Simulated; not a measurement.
# 10 H2O + 1 H2CO in a periodic box: molecular dynamics, part 3 of 3

Purpose: to see how the packed molecules move, order and perhaps react. The start is relaxed first. Runs: 20 steps of 0.75 fs under a Langevin thermostat at 1000 K; 40 steps of 0.5 fs under a Langevin thermostat at 1000 K. The molecules were packed at random to 1.074 g/cm³.

DFT r2SCAN+D3(BJ), plane waves, PAW, scalar-relativistic, no spin polarisation. Earlier steps stand in the parts before.

## (11) Snapshots as a file

Extended XYZ, with forces in eV/Å:

```xyz
34
Lattice="6.875 0.000 0.000 0.000 6.875 0.000 0.000 0.000 6.875" Properties=species:S:1:pos:R:3:forces:R:3 pbc="T T T" time_fs=6.5 T=784 dE=0.9130
O     3.167    0.992    2.204   -1.794    2.232    0.217
H     2.580    1.717    1.867   -0.272   -1.541   -0.258
H     3.782    1.689    2.463    1.176    0.034    0.349
O     0.678    3.030    3.922   -2.351   -0.374    0.633
H     0.282    2.145    3.847    0.678    0.122    0.105
H    -0.119    3.514    4.338    1.368   -0.276   -0.549
O     5.848    4.913    5.028    0.462    1.339   -0.473
H     4.961    5.371    5.049    1.825   -0.424   -0.053
H     6.642    5.571    4.928   -2.232   -0.926    0.578
O     5.176    0.027    1.175    2.292   -1.969   -0.936
H     4.451    0.172    1.767   -0.182    1.267    0.136
H     5.623    0.745    0.699   -0.660    0.354    0.659
O     2.969    5.585    0.331   -0.860   -1.797   -2.425
H     3.418    6.300    0.724    0.466    1.093    1.014
H     2.288    5.175    0.859   -0.200    0.537    0.826
O     4.389    3.576    2.127   -0.345   -1.289    1.381
H     5.294    3.854    2.169    1.117    0.024    0.124
H     4.097    4.089    1.401   -0.934    0.862   -1.461
O     1.716    5.123    2.991    0.254    2.904   -1.558
H     1.415    5.892    3.511    0.371   -0.388   -0.194
H     1.702    4.394    3.550   -0.172   -1.975    1.494
O    -0.125    4.609    1.040    0.423   -0.185    1.139
H    -0.650    5.407    1.314    0.535   -0.322   -0.547
H     0.472    4.403    1.812   -0.708    0.799   -0.689
O     6.541    2.078    6.561   -2.162   -0.454    0.068
H     7.065    2.808    6.824    1.367    1.198    0.435
H     5.671    2.538    6.693    0.526   -0.795   -0.417
O     1.141   -0.035    5.242    1.538   -1.398    1.584
H     1.740   -0.422    5.979   -0.178   -0.042   -1.754
H     0.612    0.431    5.874   -1.329    1.288    0.086
O     3.721    2.380    6.106    0.515    0.227   -1.507
C     3.442    2.729    4.971   -3.615   -0.394    0.013
H     3.033    3.782    4.754    1.400   -0.679    0.320
H     3.010    1.987    4.129    1.683    0.948    1.661
34
Lattice="6.875 0.000 0.000 0.000 6.875 0.000 0.000 0.000 6.875" Properties=species:S:1:pos:R:3:forces:R:3 pbc="T T T" time_fs=13.5 T=920 dE=0.6841
O     3.204    1.014    2.124   -1.328    0.574    0.905
H     2.421    1.534    1.889    0.495    0.049    0.061
H     3.864    1.654    2.450   -0.758    0.815   -0.305
O     0.639    2.995    3.931    2.386   -0.253   -0.899
H     0.412    2.110    3.695   -0.766   -0.438    0.230
H    -0.029    3.525    4.318   -1.977    0.243    0.864
O     5.778    4.858    5.077    0.773    0.316   -0.584
H     4.978    5.178    5.479   -0.589    0.050    0.395
H     6.377    5.631    5.076   -0.091   -0.401    0.194
O     5.150   -0.012    1.174    2.269   -0.091   -1.346
H     4.543    0.407    1.739   -1.375   -0.698    1.542
H     5.249    0.805    0.669    1.099   -0.281   -0.911
O     2.995    5.532    0.312   -1.533    0.123    0.711
H     3.164    6.387    0.761    0.386   -0.651   -0.301
H     2.200    5.230    0.827    0.817    0.254   -0.750
O     4.385    3.595    2.148   -1.120   -1.174    0.540
H     5.276    3.840    2.340    0.838    0.572   -0.294
H     4.043    4.144    1.432    0.259    0.315   -0.116
O     1.672    5.220    3.027   -0.398    2.771    1.582
H     1.404    6.076    3.576    0.897   -2.327   -1.475
H     1.493    4.515    3.659    0.163   -0.217   -0.204
O    -0.029    4.608    1.062    0.203    0.747    1.017
H    -0.487    5.470    1.368    1.050   -1.538   -0.695
H     0.672    4.384    1.739   -1.308    1.046   -0.459
O     6.571    2.149    6.586   -0.166    2.121    0.420
H     7.182    2.913    6.821   -1.019   -1.281   -0.350
H     5.724    2.688    6.577    1.118   -0.998   -0.083
O     1.150   -0.056    5.186   -3.180    2.231   -2.045
H     1.778   -0.427    5.734    2.234   -1.198    2.362
H     0.684    0.708    5.618    0.656   -0.777   -0.063
O     3.704    2.400    6.175    0.411   -0.148    1.101
C     3.361    2.612    5.050   -0.048    1.237    0.498
H     3.206    3.561    4.597    0.084    1.743    0.059
H     3.144    1.883    4.364   -0.480   -2.734   -1.602
34
Lattice="6.875 0.000 0.000 0.000 6.875 0.000 0.000 0.000 6.875" Properties=species:S:1:pos:R:3:forces:R:3 pbc="T T T" time_fs=20.0 T=885 dE=0.9152
O     3.218    1.067    2.092   -0.905    2.462    1.029
H     2.346    1.471    1.925    0.401   -0.450    0.066
H     3.756    1.914    2.285   -0.704   -0.842   -0.715
O     0.611    2.969    3.946   -0.463   -0.473    0.077
H     0.342    2.054    3.784    0.213    0.240   -0.157
H    -0.171    3.357    4.384    0.170    0.217    0.116
O     5.704    4.813    5.127   -1.539   -1.121    0.167
H     5.078    4.949    5.854   -0.288   -0.526   -0.046
H     6.214    5.579    5.260    1.843    1.594   -0.109
O     5.166   -0.052    1.161    0.788    0.068    0.236
H     4.538    0.298    1.835    0.707   -0.656   -0.894
H     5.208    0.660    0.507    0.208   -0.086    0.326
O     3.000    5.518    0.291   -0.057    2.349    1.099
H     3.104    6.409    0.800    0.421   -1.975   -1.326
H     2.237    5.205    0.781   -0.527   -0.541   -0.171
O     4.375    3.602    2.159    1.255    2.411   -0.839
H     5.297    3.949    2.388   -1.574   -0.914   -0.492
H     4.101    4.338    1.485    0.241   -1.823    1.383
O     1.667    5.317    3.063    0.115   -2.143    0.260
H     1.493    6.152    3.501   -0.173   -0.017    0.681
H     1.409    4.538    3.667    0.542    1.899   -1.210
O     0.073    4.600    1.073    0.046   -0.660   -0.615
H    -0.219    5.473    1.283   -1.241    1.448   -0.425
H     0.758    4.607    1.731    0.923   -0.538    1.074
O     6.589    2.207    6.645    1.907   -0.638   -0.155
H     7.366    2.826    6.711   -1.940   -0.439   -0.028
H     5.793    2.696    6.453   -0.002    0.786    0.171
O     1.148   -0.060    5.113   -0.614    1.922    0.504
H     1.948   -0.362    5.609   -0.837    0.624    0.045
H     0.833    0.884    5.371    1.050   -2.299    0.198
O     3.690    2.419    6.285   -1.422    0.033   -1.490
C     3.274    2.509    5.125    3.509   -0.679   -0.084
H     3.444    3.553    4.612   -1.244   -1.694    0.292
H     3.257    1.466    4.486   -0.811    2.463    1.032
```

Reading of run 2. Against a set 1000 K the second half averages 888 K with a spread of 23 K (in equilibrium 34 atoms would scatter by about 140 K, over a far longer run). Over the second half H atoms stand 0.4 Å (root mean square) from where they began, and the farthest move is 1.3 Å.

## (12) What came out

What follows sums up all 3 parts.

| quantity | value |
| --- | --- |
| relaxation of the start | 14 moves, 8.954 eV lower |
| run 1: length | 20 steps of 0.75 fs |
| run 1: temperature, first and last step | 971 and 643 K |
| run 1: temperature, second half | mean 704 K, from 631 to 800 K |
| run 1: potential energy, second half | +57 meV/atom from this run's first step |
| run 1: mean square displacement, second half | H 0.099, C 0.029, O 0.018 Å² |
| run 2: length | 40 steps of 0.5 fs |
| run 2: temperature, first and last step | 971 and 885 K |
| run 2: temperature, second half | mean 888 K, from 843 to 920 K |
| run 2: potential energy, second half | +22 meV/atom from this run's first step |
| run 2: mean square displacement, second half | H 0.198, C 0.078, O 0.030 Å² |

What this shows: Mean temperatures of the second halves: 704 K, 888 K. In the last run: over the second half H atoms stand 0.4 Å (root mean square) from where they began, and the farthest move is 1.3 Å. 20 fs on 34 atoms is far too short and small for converged averages. The nuclei move classically, without zero-point motion, which matters most for hydrogen.

Wall-clock times with 34 atoms in the input: r2SCAN-D3(BJ) relaxation, 6.3 min; r2SCAN-D3(BJ) dynamics run (2 runs), 9.2 to 15 min each. They ran on one thread of AMD EPYC 7R13 (Zen 3). Launch command: `dft run input.yaml --threads 1 --pin off --max-ram 3072MiB --backend cpu --events-out ev --progress --plain --runs-dir out`. Each time covers all that its run computed. The hosts were shared with other jobs. The program was a development build.
